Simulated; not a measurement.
# WSe2: the cost of one run

Computed with an electronic-structure code (DFT PBE+D3(BJ), scalar-relativistic, plane waves, PAW, unless a step's input says otherwise).

**1. The system as given**

The structure is hexagonal, space group P-6m2 (No. 187). The conventional cell has a = 3.637 Å, b = 3.637 Å, c = 32.000 Å, α = 90.00°, β = 90.00°, γ = 120.00°. W (site symmetry -6m2) is surrounded by 6 Se at 2.71 Å. Se (site symmetry 3m) is surrounded by 3 W at 2.71 Å.

Coordinates:

```
CELL_PARAMETERS angstrom
3.63651 0.00000 0.00000
-1.81825 3.14931 0.00000
0.00000 0.00000 32.00000
ATOMIC_POSITIONS crystal
W 0.00000 0.00000 0.50000
Se 0.33333 0.66667 0.55334
Se 0.33333 0.66667 0.44666
```

**2. Probe: one point at the start**

Along c the cell is not periodic, so the sheet has no images above or below.

File input.yaml:

```yaml
crystal:
  lattice:
    - [3.63650672, 0.0, 0.0]
    - [-1.81825336, 3.1493072006, 0.0]
    - [0.0, 0.0, 32.0]
  atoms:
    - { symbol: W, position: [0.0, 0.0, 0.5] }
    - { symbol: Se, position: [0.3333333333, 0.6666666667, 0.5533442462] }
    - { symbol: Se, position: [0.3333333333, 0.6666666667, 0.4466557538] }
  periodic: [true, true, false]
basis:
  ecutwfc: 420
kpoints:
  mp_grid: { grid: [6, 6, 1] }
hamiltonian:
  xc: pbe
  dispersion: d3bj
scf:
  occupations: { method: gaussian, width: 0.1 }
output:
  forces: true
  stress: true
  eigenvalues: true
```

Started as:

```
> dft run input.yaml --threads 1 --pin off --max-ram 2560MiB --backend cpu --events-out ev --progress --plain --runs-dir out
```

Q: Estimate wall time and peak memory on 1 thread of Intel Xeon at 2.70GHz, shared host.

About 13 s, with a peak of 0.49 GiB.
